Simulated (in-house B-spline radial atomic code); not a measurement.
# Fl⁴⁶⁺: excited configurations in jj coupling

How much energy does it take to promote electrons of Fl⁴⁶⁺ to other shells? Each configuration is solved by itself and compared with the reference.

Program: in-house B-spline radial atomic code version 1. Level of theory: Dirac-Hartree-Fock, average of configuration, Fermi nucleus, basis-set limit. These are calculated values, not measurements, unless marked.

### Step 1. The atom as given

```
element       : flerovium (Z = 114)
charge        : +46
electrons     : 68
configuration : 1s2 2s2 2p6 3s2 3p6 3d10 4s2 4p6 4d10 4f14 5s2 5p6
Hamiltonian   : Dirac-Coulomb
nucleus       : Fermi, rms radius 6.104 fm
```

The configuration is taken from the isoelectronic series, and need not be the lowest at this charge.

Settings, as recorded:

```ini
Z = 114
electrons = 68.0
configuration = 1s2 2s2 2p6 3s2 3p6 3d10 4s2 4p6 4d10 4f14 5s2 5p6
hamiltonian = dirac
method = hf
spin_polarised = False
nucleus = fermi
rms_radius = 6.103572572549927
mass_number = 290
atomic_mass = 290.191875
speed_of_light = 137.035999084
```

From the earlier run of the reference: total energy -48573.430276 hartree. Levels, eight at most:

| orbital | occupation | energy (eV) | <r> (bohr) |
| --- | --- | --- | --- |
| 4p3/2 | 4 | -3846.23 | 0.2567 |
| 4d3/2 | 4 | -3446.57 | 0.2475 |
| 4d5/2 | 6 | -3305.88 | 0.2582 |
| 4f5/2 | 6 | -2793.17 | 0.2358 |
| 4f7/2 | 8 | -2751.18 | 0.2408 |
| 5s1/2 | 2 | -2411.45 | 0.4144 |
| 5p1/2 | 2 | -2282.53 | 0.4161 |
| 5p3/2 | 4 | -1981.26 | 0.4776 |

### Step 2. 1s2 2s2 2p6 3s2 3p6 3d10 4s2 4p6 4d10 4f14 5s2 5p-1 5p+4 7f+1

In configurations, a minus sign after the shell means j = l − 1/2 and a plus sign j = l + 1/2; the count of electrons follows.

Settings: those of step 1 with these lines changed.

```diff
@@ -2,3 +2,3 @@
 electrons = 68.0
-configuration = 1s2 2s2 2p6 3s2 3p6 3d10 4s2 4p6 4d10 4f14 5s2 5p6
+configuration = 1s2 2s2 2p6 3s2 3p6 3d10 4s2 4p6 4d10 4f14 5s2 5p-1 5p+4 7f+1
 hamiltonian = dirac
```

From the run's result record (rounded, not every field):

```text
{
  "status": "converged",
  "iterations": 9,
  "energy [hartree]": {"total": -48515.828873, "kinetic": 71118.7867229, "nuclear": -131399.806131, "coulomb": 12388.682282, "exact_exchange": -623.491746534},
  "breit [hartree]": {"gaunt": 94.24975, "retardation": -9.413754, "frequency_dependence": -2.775293},
  "qed [hartree]": {"uehling": -35.46829, "wichmann_kroll": 2.260928},
  "recoil [hartree]": 0.04368524,
  "orbitals [hartree, bohr; first row names the columns]": [
    ["name", "occ", "eps", "<r>"],
    ["1s1/2", 2.0, -7490.921, 0.0094846],
    ["2s1/2", 2.0, -1596.8851, 0.038848],
    ["2p1/2", 2.0, -1557.8897, 0.02997],
    ["2p3/2", 4.0, -1116.0229, 0.043691],
    ["3s1/2", 2.0, -480.83299, 0.10314],
    ["3p1/2", 2.0, -461.7673, 0.095173],
    ["3p3/2", 4.0, -353.4446, 0.11935],
    ["3d3/2", 4.0, -323.81958, 0.10174],
    ["3d5/2", 6.0, -305.81658, 0.10825],
    ["4s1/2", 2.0, -184.13762, 0.21992],
    ["4p1/2", 2.0, -174.64508, 0.21538],
    ["4p3/2", 4.0, -142.67972, 0.25635],
    ["4d3/2", 4.0, -127.97945, 0.24705],
    ["4d5/2", 6.0, -122.82641, 0.25784],
    ["4f5/2", 6.0, -103.99506, 0.23534],
    ["4f7/2", 8.0, -102.46609, 0.24031],
    ["5s1/2", 2.0, -89.504225, 0.41316],
    ["5p1/2", 1.0, -85.005183, 0.41437],
    ["5p3/2", 4.0, -73.720123, 0.4756],
    ["7f7/2", 1.0, -26.244547, 1.2206]
  ],
  "sum_r [bohr^k]": {"-1": 1153.706, "1": 14.39137, "2": 5.687153},
  "energy_minus_base [hartree]": 57.6014031
}
```

Run time: 0.94 s. Hardware: 1 thread, shared host.

energy_minus_base is the energy less that of the reference run.

### Step 3. Configuration 1s2 2s2 2p6 3s2 3p6 3d10 4s2 4p6 4d10 4f-6 4f+7 5s2 5p6 9s1

Settings: those of step 2 with these lines changed.

```diff
@@ -2,3 +2,3 @@
 electrons = 68.0
-configuration = 1s2 2s2 2p6 3s2 3p6 3d10 4s2 4p6 4d10 4f14 5s2 5p-1 5p+4 7f+1
+configuration = 1s2 2s2 2p6 3s2 3p6 3d10 4s2 4p6 4d10 4f-6 4f+7 5s2 5p6 9s1
 hamiltonian = dirac
```

Results of the run:

```text
{
  "status": "converged",
  "iterations": 9,
  "energy [hartree]": {"total": -48491.6462073, "kinetic": 71151.5597126, "nuclear": -131325.34434, "coulomb": 12302.6940595, "exact_exchange": -620.555639646},
  "breit [hartree]": {"gaunt": 94.42598, "retardation": -9.427978, "frequency_dependence": -2.768489},
  "qed [hartree]": {"uehling": -35.49962, "wichmann_kroll": 2.26316},
  "recoil [hartree]": 0.04358326,
  "orbitals [hartree, bohr; first row names the columns]": [
    ["name", "occ", "eps", "<r>"],
    ["1s1/2", 2.0, -7491.864, 0.0094848],
    ["2s1/2", 2.0, -1598.2401, 0.038852],
    ["2p1/2", 2.0, -1559.2128, 0.029973],
    ["2p3/2", 4.0, -1117.4174, 0.043697],
    ["3s1/2", 2.0, -482.4367, 0.10313],
    ["3p1/2", 2.0, -463.42251, 0.095163],
    ["3p3/2", 4.0, -354.99897, 0.11932],
    ["3d3/2", 4.0, -325.45454, 0.10174],
    ["3d5/2", 6.0, -307.34212, 0.1082],
    ["4s1/2", 2.0, -185.4182, 0.21954],
    ["4p1/2", 2.0, -176.03988, 0.21471],
    ["4p3/2", 4.0, -143.76508, 0.25576],
    ["4d3/2", 4.0, -129.19011, 0.24635],
    ["4d5/2", 6.0, -123.84366, 0.25704],
    ["4f5/2", 6.0, -105.29336, 0.23421],
    ["4f7/2", 7.0, -103.67741, 0.23912],
    ["5s1/2", 2.0, -90.356919, 0.41162],
    ["5p1/2", 2.0, -85.611058, 0.41308],
    ["5p3/2", 4.0, -74.318098, 0.47371],
    ["9s1/2", 1.0, -19.109785, 1.8499]
  ],
  "sum_r [bohr^k]": {"-1": 1153.053, "1": 15.15377, "2": 7.910027},
  "energy_minus_base [hartree]": 81.7840687
}
```

It took 1.8 s on 1 thread, shared host.

### Step 4. Run with 1s2 2s2 2p6 3s2 3p6 3d10 4s2 4p6 4d10 4f14 5s2 5p-1 5p+4 6f-1

Settings: those of step 3 with these lines changed.

```diff
@@ -2,3 +2,3 @@
 electrons = 68.0
-configuration = 1s2 2s2 2p6 3s2 3p6 3d10 4s2 4p6 4d10 4f-6 4f+7 5s2 5p6 9s1
+configuration = 1s2 2s2 2p6 3s2 3p6 3d10 4s2 4p6 4d10 4f14 5s2 5p-1 5p+4 6f-1
 hamiltonian = dirac
```

Results of the run:

```text
{
  "status": "converged",
  "iterations": 9,
  "energy [hartree]": {"total": -48526.6453127, "kinetic": 71129.7011882, "nuclear": -131448.554744, "coulomb": 12415.8521252, "exact_exchange": -623.643881875},
  "breit [hartree]": {"gaunt": 94.25855, "retardation": -9.414627, "frequency_dependence": -2.774951},
  "qed [hartree]": {"uehling": -35.46792, "wichmann_kroll": 2.260905},
  "recoil [hartree]": 0.04369007,
  "orbitals [hartree, bohr; first row names the columns]": [
    ["name", "occ", "eps", "<r>"],
    ["1s1/2", 2.0, -7490.4901, 0.0094846],
    ["2s1/2", 2.0, -1596.4487, 0.038848],
    ["2p1/2", 2.0, -1557.455, 0.02997],
    ["2p3/2", 4.0, -1115.5855, 0.043691],
    ["3s1/2", 2.0, -480.4012, 0.10314],
    ["3p1/2", 2.0, -461.34217, 0.095176],
    ["3p3/2", 4.0, -353.01319, 0.11936],
    ["3d3/2", 4.0, -323.40414, 0.10174],
    ["3d5/2", 6.0, -305.37664, 0.10825],
    ["4s1/2", 2.0, -183.73776, 0.21995],
    ["4p1/2", 2.0, -174.24639, 0.21541],
    ["4p3/2", 4.0, -142.28883, 0.2564],
    ["4d3/2", 4.0, -127.59171, 0.24712],
    ["4d5/2", 6.0, -122.43451, 0.2579],
    ["4f5/2", 6.0, -103.61208, 0.23539],
    ["4f7/2", 8.0, -102.06451, 0.24041],
    ["5s1/2", 2.0, -89.158483, 0.41335],
    ["5p1/2", 1.0, -84.668154, 0.41454],
    ["5p3/2", 4.0, -73.389194, 0.47593],
    ["6f5/2", 1.0, -37.06343, 0.82963]
  ],
  "sum_r [bohr^k]": {"-1": 1154.133, "1": 14.00435, "2": 4.78783},
  "energy_minus_base [hartree]": 46.7849633
}
```

Run time: 0.93 s. Hardware: 1 thread, shared host.

### Step 5. 1s2 2s2 2p6 3s2 3p6 3d10 4s2 4p6 4d-4 4d+5 4f14 5s2 5p6 6s1

Settings: those of step 4 with these lines changed.

```diff
@@ -2,3 +2,3 @@
 electrons = 68.0
-configuration = 1s2 2s2 2p6 3s2 3p6 3d10 4s2 4p6 4d10 4f14 5s2 5p-1 5p+4 6f-1
+configuration = 1s2 2s2 2p6 3s2 3p6 3d10 4s2 4p6 4d-4 4d+5 4f14 5s2 5p6 6s1
 hamiltonian = dirac
```

Results of the run:

```text
{
  "status": "converged",
  "iterations": 9,
  "energy [hartree]": {"total": -48504.8891292, "kinetic": 71177.5507498, "nuclear": -131434.044886, "coulomb": 12371.8410309, "exact_exchange": -620.236023768},
  "breit [hartree]": {"gaunt": 94.36775, "retardation": -9.416084, "frequency_dependence": -2.763897},
  "qed [hartree]": {"uehling": -35.52302, "wichmann_kroll": 2.264494},
  "recoil [hartree]": 0.04358564,
  "orbitals [hartree, bohr; first row names the columns]": [
    ["name", "occ", "eps", "<r>"],
    ["1s1/2", 2.0, -7491.0709, 0.0094848],
    ["2s1/2", 2.0, -1597.4102, 0.038848],
    ["2p1/2", 2.0, -1558.4223, 0.029971],
    ["2p3/2", 4.0, -1116.5227, 0.043691],
    ["3s1/2", 2.0, -481.30401, 0.10312],
    ["3p1/2", 2.0, -462.29651, 0.095141],
    ["3p3/2", 4.0, -353.85695, 0.11931],
    ["3d3/2", 4.0, -324.32295, 0.1017],
    ["3d5/2", 6.0, -306.21512, 0.10832],
    ["4s1/2", 2.0, -184.28225, 0.21961],
    ["4p1/2", 2.0, -174.92581, 0.21483],
    ["4p3/2", 4.0, -142.60403, 0.256],
    ["4d3/2", 4.0, -128.13294, 0.2466],
    ["4d5/2", 5.0, -122.8968, 0.25714],
    ["4f5/2", 6.0, -104.17543, 0.23463],
    ["4f7/2", 8.0, -102.50358, 0.23947],
    ["5s1/2", 2.0, -89.505294, 0.41214],
    ["5p1/2", 2.0, -84.73973, 0.41373],
    ["5p3/2", 4.0, -73.494171, 0.47507],
    ["6s1/2", 1.0, -52.779076, 0.67621]
  ],
  "sum_r [bohr^k]": {"-1": 1154.008, "1": 13.97864, "2": 4.615679},
  "energy_minus_base [hartree]": 68.5411469
}
```

Wall time 0.89 s (1 thread, shared host).

### Step 6. Run with 1s2 2s2 2p6 3s2 3p6 3d10 4s2 4p6 4d10 4f-6 4f+7 5s2 5p6 7s1

Settings: those of step 5 with these lines changed.

```diff
@@ -2,3 +2,3 @@
 electrons = 68.0
-configuration = 1s2 2s2 2p6 3s2 3p6 3d10 4s2 4p6 4d-4 4d+5 4f14 5s2 5p6 6s1
+configuration = 1s2 2s2 2p6 3s2 3p6 3d10 4s2 4p6 4d10 4f-6 4f+7 5s2 5p6 7s1
 hamiltonian = dirac
```

Results of the run:

```text
{
  "status": "converged",
  "iterations": 9,
  "energy [hartree]": {"total": -48507.8668768, "kinetic": 71174.4261177, "nuclear": -131398.046891, "coulomb": 12336.5213239, "exact_exchange": -620.767427338},
  "breit [hartree]": {"gaunt": 94.44735, "retardation": -9.43101, "frequency_dependence": -2.767935},
  "qed [hartree]": {"uehling": -35.50873, "wichmann_kroll": 2.263677},
  "recoil [hartree]": 0.04360149,
  "orbitals [hartree, bohr; first row names the columns]": [
    ["name", "occ", "eps", "<r>"],
    ["1s1/2", 2.0, -7491.2887, 0.0094848],
    ["2s1/2", 2.0, -1597.6966, 0.038852],
    ["2p1/2", 2.0, -1558.6584, 0.029973],
    ["2p3/2", 4.0, -1116.8729, 0.043697],
    ["3s1/2", 2.0, -481.91873, 0.10314],
    ["3p1/2", 2.0, -462.89722, 0.095166],
    ["3p3/2", 4.0, -354.4807, 0.11933],
    ["3d3/2", 4.0, -324.93102, 0.10174],
    ["3d5/2", 6.0, -306.82051, 0.1082],
    ["4s1/2", 2.0, -184.92904, 0.21955],
    ["4p1/2", 2.0, -175.54407, 0.21474],
    ["4p3/2", 4.0, -143.27879, 0.2558],
    ["4d3/2", 4.0, -128.70031, 0.24639],
    ["4d5/2", 6.0, -123.35631, 0.25709],
    ["4f5/2", 6.0, -104.80059, 0.23427],
    ["4f7/2", 7.0, -103.18568, 0.23918],
    ["5s1/2", 2.0, -89.915752, 0.41171],
    ["5p1/2", 2.0, -85.162591, 0.41326],
    ["5p3/2", 4.0, -73.885036, 0.47401],
    ["7s1/2", 1.0, -35.3316, 1.0053]
  ],
  "sum_r [bohr^k]": {"-1": 1153.691, "1": 14.31263, "2": 5.23043},
  "energy_minus_base [hartree]": 65.5633992
}
```

Run time: 0.91 s. Hardware: 1 thread, shared host.

### Step 7. Energies above the reference

| net move | configuration | energy above the reference (eV) | largest <r> (bohr) |
| --- | --- | --- | --- |
| 5p1/2 → 6f5/2 | 1s2 2s2 2p6 3s2 3p6 3d10 4s2 4p6 4d10 4f14 5s2 5p-1 5p+4 6f-1 | 1273.08 | 0.830 |
| 5p1/2 → 7f7/2 | 1s2 2s2 2p6 3s2 3p6 3d10 4s2 4p6 4d10 4f14 5s2 5p-1 5p+4 7f+1 | 1567.41 | 1.22 |
| 4f7/2 → 7s | 1s2 2s2 2p6 3s2 3p6 3d10 4s2 4p6 4d10 4f-6 4f+7 5s2 5p6 7s1 | 1784.07 | 1.01 |
| 4d5/2 → 6s | 1s2 2s2 2p6 3s2 3p6 3d10 4s2 4p6 4d-4 4d+5 4f14 5s2 5p6 6s1 | 1865.10 | 0.676 |
| 4f7/2 → 9s | 1s2 2s2 2p6 3s2 3p6 3d10 4s2 4p6 4d10 4f-6 4f+7 5s2 5p6 9s1 | 2225.46 | 1.85 |

What this shows: The lowest of them is 5p1/2 → 6f5/2 at 1273.08 eV and the highest 4f7/2 → 9s at 2225.46 eV. 1 of them lies more than 2 % above the ionisation threshold that Koopmans' theorem gives (1981.26 eV), where such states can decay by emitting an electron. These are averages over configurations, without correlation, not spectroscopic levels.
